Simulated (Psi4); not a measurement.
# InSiNH6 (SMILES N[SiH2][InH2]) at revPBE/def2-SVP (core potential)

Aim: the energy change on altering one bond length of InSiNH6 at revPBE/def2-SVP (core potential), from 2 runs. 

Program for the calculation: Psi4 1.11.

2 further runs of the same task are left out: 2 set aside as unsound or not needed. Runs told in other sessions of the task aren't counted.

## (1) The molecule

InSiNH6 has 9 atoms, charge 0, and is taken as a singlet. SMILES: `N[SiH2][InH2]`. The coordinates come from a PBE0-D4/def2-TZVP relaxation. This is one conformer, not always the lowest.

Bond lengths: N1–Si2 1.729 Å, Si2–In3 2.572 Å, N1–H4 1.007 Å, N1–H5 1.008 Å, Si2–H6 1.491 Å, Si2–H7 1.501 Å, In3–H8 1.735 Å, In3–H9 1.730 Å. Some angles: N1–Si2–In3 109.0°, N1–Si2–H6 107.5°, N1–Si2–H7 115.0°, In3–Si2–H6 111.6°, In3–Si2–H7 108.8°, Si2–N1–H4 119.3°, Si2–N1–H5 120.1°, Si2–In3–H8 120.6°, Si2–In3–H9 122.7°, H6–Si2–H7 104.9°.

## (2) The energy at revPBE/def2-SVP (core potential)

Contents of h6innsi.xyz:

```xyz
9
H6InNSi
N     -0.891500     0.591400    -1.336400
Si     0.373800     0.744000    -0.168700
In     0.267200    -1.255400     1.446100
H     -1.095600    -0.314200    -1.726600
H     -1.035700     1.316000    -2.022500
H      0.170000     2.036500     0.545200
H      1.758900     0.832100    -0.740700
H     -0.551200    -2.716800     0.991900
H      1.004100    -1.233700     3.011600
```

Contents of run.py:

```python
import psi4

psi4.set_memory(2200000000)
psi4.set_num_threads(1)
psi4.set_output_file('h6innsi.out', False)

with open('h6innsi.xyz') as f:
    atoms = ''.join(f.readlines()[2:])
m = psi4.geometry('0 1\n' + atoms + 'symmetry c1\nno_reorient\nno_com')

psi4.set_options({
    'basis': 'def2-SVP',
    'puream': True,
    'e_convergence': 1e-09,
    'd_convergence': 1e-08,
    'scf_type': 'pk',
    'dft_radial_points': 99,
    'dft_spherical_points': 590,
})

E, wfn = psi4.energy("REVPBE", molecule=m, return_wfn=True)
print('E =', round(E, 9))
for k, v in sorted(psi4.core.scalar_variables().items()):
    print(f'{k:45s} {v:18.10f}')
```

Command:

```bash
$ python run.py
```

h6innsi.out:

```text
[...]
    !!!  WARNING: ECP capability is in beta. Please check occupations closely.  !!!
[...]
  Running in c1 symmetry.
[...]
  Nuclear repulsion =  171.526686821222199
[...]
  Multiplicity = 1
[...]
  Nalpha       = 24
  Nbeta        = 24
[...]
    Number of basis functions: 88
[...]
   @RKS iter   1:  -537.47051641575695   -7.32036e-01   9.39835e-03 DIIS/ADIIS
[...]
   @RKS iter  13:  -537.80318026658790   -1.02318e-12   2.52904e-09 DIIS
[...]
    Orbital Energies [Eh]
    ---------------------
    Doubly Occupied:
       1A    -65.414596     2A    -13.985193     3A     -5.057333
       4A     -4.479703     5A     -3.466844     6A     -3.466118
       7A     -3.465470     8A     -2.928108     9A     -2.915484
      10A     -2.915007    11A     -0.758961    12A     -0.690562
      13A     -0.684304    14A     -0.683318    15A     -0.681228
      16A     -0.677965    17A     -0.473097    18A     -0.437688
      19A     -0.371080    20A     -0.344454    21A     -0.301034
      22A     -0.247249    23A     -0.226950    24A     -0.202585
[...]
  @RKS Final Energy:  -537.80318026658790
   => Energetics <=
    Nuclear Repulsion Energy =            171.5266868212221993
    One-Electron Energy =               -1155.7312951243438874
    Two-Electron Energy =                 493.1354347399969811
    DFT Exchange-Correlation Energy =     -46.7340067034632156
    Empirical Dispersion Energy =           0.0000000000000000
    VV10 Nonlocal Energy =                  0.0000000000000000
    Total Energy =                       -537.8031802665879013
[...]
 Multipole Moments:
 ------------------------------------------------------------------------------------
     Multipole            Electronic (a.u.)      Nuclear  (a.u.)        Total (a.u.)
 ------------------------------------------------------------------------------------
 L = 1.  Multiply by 2.5417464519 to convert [e a0] to [Debye]
 Dipole X            :         -9.3351540            9.1734865           -0.1616675
 Dipole Y            :         22.4883458          -22.4644973            0.0238485
 Dipole Z            :        -35.9337865           35.3575317           -0.5762548
 Magnitude           :                                                    0.5989781
[...]
```

The script printed:

```text
E = -537.803180267
CURRENT ENERGY                                   -537.8031802666
CURRENT REFERENCE ENERGY                         -537.8031802666
DD SOLVATION ENERGY                                 0.0000000000
DFT FUNCTIONAL TOTAL ENERGY                      -537.8031802666
DFT TOTAL ENERGY                                 -537.8031802666
DFT VV10 ENERGY                                     0.0000000000
DFT XC ENERGY                                     -46.7340067035
GRID ELECTRONS ALPHA                               24.0000000763
GRID ELECTRONS BETA                                24.0000000763
GRID ELECTRONS TOTAL                               48.0000001526
NUCLEAR REPULSION ENERGY                          171.5266868212
ONE-ELECTRON ENERGY                             -1155.7312951243
PCM POLARIZATION ENERGY                             0.0000000000
PE ENERGY                                           0.0000000000
SCF ITERATION ENERGY                             -537.8031802666
SCF ITERATIONS                                     13.0000000000
SCF TOTAL ENERGY                                 -537.8031802666
TWO-ELECTRON ENERGY                               493.1354347400
XC GRID RADIAL POINTS                              99.0000000000
XC GRID SPHERICAL POINTS                          590.0000000000
XC GRID TOTAL POINTS                           499623.0000000000
```

Wall time 13 s (1 thread of Intel Xeon 6975P-C (Granite Rapids), shared host); peak memory 1.3 GiB.

## (3) The distorted shape: energy and forces at revPBE/def2-SVP (core potential)

Contents of calc.inp:

```
memory 2.2 GB

molecule molecule1 {
  0 1
  N
  Si 1 1.987799
  In 2 2.572264 1 108.97362
  H 1 1.006988 2 119.30977 3 -40.8945
  H 1 1.008252 4 110.71015 2 145.73306
  H 2 1.490552 1 107.45883 4 -161.93911
  H 2 1.501149 6 104.93763 1 122.89153
  H 3 1.735444 2 120.64998 6 138.98249
  H 3 1.7304 8 116.62594 2 -179.41458
  symmetry c1
}

set puream true
set e_convergence 1e-09
set d_convergence 1e-08
set scf_type pk
set dft_radial_points 99
set dft_spherical_points 590

energy_value, wavefunction = gradient('revpbe/def2-SVP', return_wfn=True)
oeprop(wavefunction, 'DIPOLE', 'QUADRUPOLE', 'MULLIKEN_CHARGES')
```

Command:

```bash
$ psi4 calc.inp calc.out -n 1
```

calc.out:

```text
[...]
    !!!  WARNING: ECP capability is in beta. Please check occupations closely.  !!!
[...]
  Running in c1 symmetry.
[...]
  Nuclear repulsion =  165.300753188358442
[...]
  Multiplicity = 1
[...]
  Nalpha       = 24
  Nbeta        = 24
[...]
    Number of basis functions: 88
[...]
   @RKS iter   1:  -537.46628431908630   -9.11341e-01   9.18389e-03 ADIIS/DIIS
[...]
   @RKS iter  13:  -537.78710630458534   -2.04636e-12   3.91670e-09 DIIS
[...]
  @RKS Final Energy:  -537.78710630458534
   => Energetics <=
    Nuclear Repulsion Energy =            165.3007531883584420
    One-Electron Energy =               -1143.2178449517523404
    Two-Electron Energy =                 486.7879658245362293
    DFT Exchange-Correlation Energy =     -46.6579803657275889
    Empirical Dispersion Energy =           0.0000000000000000
    VV10 Nonlocal Energy =                  0.0000000000000000
    Total Energy =                       -537.7871063045853361
[...]
  -Total Gradient:
     Atom            X                  Y                   Z
    ------   -----------------  -----------------  -----------------
       1        0.016714564346     0.005788612420    -0.069306466526
       2       -0.004629007797     0.000178991894     0.064688826362
       3        0.000014634056     0.001199982855     0.002568227537
       4       -0.011488265771     0.009315789618     0.002182991565
       5       -0.001313451959    -0.014093884594     0.002684105168
       6        0.005420261087    -0.003490001293     0.001069651278
       7       -0.004791206546    -0.003434321636    -0.001478665093
       8       -0.001684362258     0.003917097629     0.003204277814
       9        0.001764368389     0.000623175880    -0.005608745085
[...]
 Multipole Moments:
 ------------------------------------------------------------------------------------
     Multipole            Electronic (a.u.)      Nuclear  (a.u.)        Total (a.u.)
 ------------------------------------------------------------------------------------
 L = 1.  Multiply by 2.5417464519 to convert [e a0] to [Debye]
 Dipole X            :         -0.4022597            0.6368947            0.2346350
 Dipole Y            :        -52.3987440           52.5313880            0.1326440
 Dipole Z            :         33.1861948          -33.3068360           -0.1206412
 Magnitude           :                                                    0.2953004
 L = 2.  Multiply by 1.3450342976 to convert [e a0^2] to [Debye ang]
 Quadrupole XX       :        -46.3306882           13.0262825          -33.3044057
 Quadrupole XY       :          1.5566978           -0.9005686            0.6561292
[...]
```

Wall time 17 s (1 thread of Intel Xeon 6975P-C (Granite Rapids), shared host); peak memory 1.3 GiB.

## (4) Results

Level: revPBE/def2-SVP (core potential).

| quantity | value |
| --- | --- |
| first shape: total energy | -537.80318 Eh |
| first shape: dipole moment | 1.52 D |
| first shape: HOMO energy | -5.51 eV |
| first shape: LUMO energy | -2.51 eV |
| first shape: HOMO–LUMO gap | 3.01 eV |
| distorted shape: total energy | -537.78711 Eh |
| distorted shape: dipole moment | 0.75 D |
| distorted shape: HOMO energy | -5.04 eV |
| distorted shape: LUMO energy | -2.63 eV |
| distorted shape: HOMO–LUMO gap | 2.41 eV |
| distorted shape: largest force on an atom | 3.678 eV/Å |
| energy change with the N1–Si2 bond stretched from 1.729 to 1.988 Å | 0.437 eV |

With the N1–Si2 bond stretched from 1.729 to 1.988 Å the energy rises by 0.44 eV (42.2 kJ/mol). The first shape isn't relaxed at this level, so the change isn't measured from a minimum.
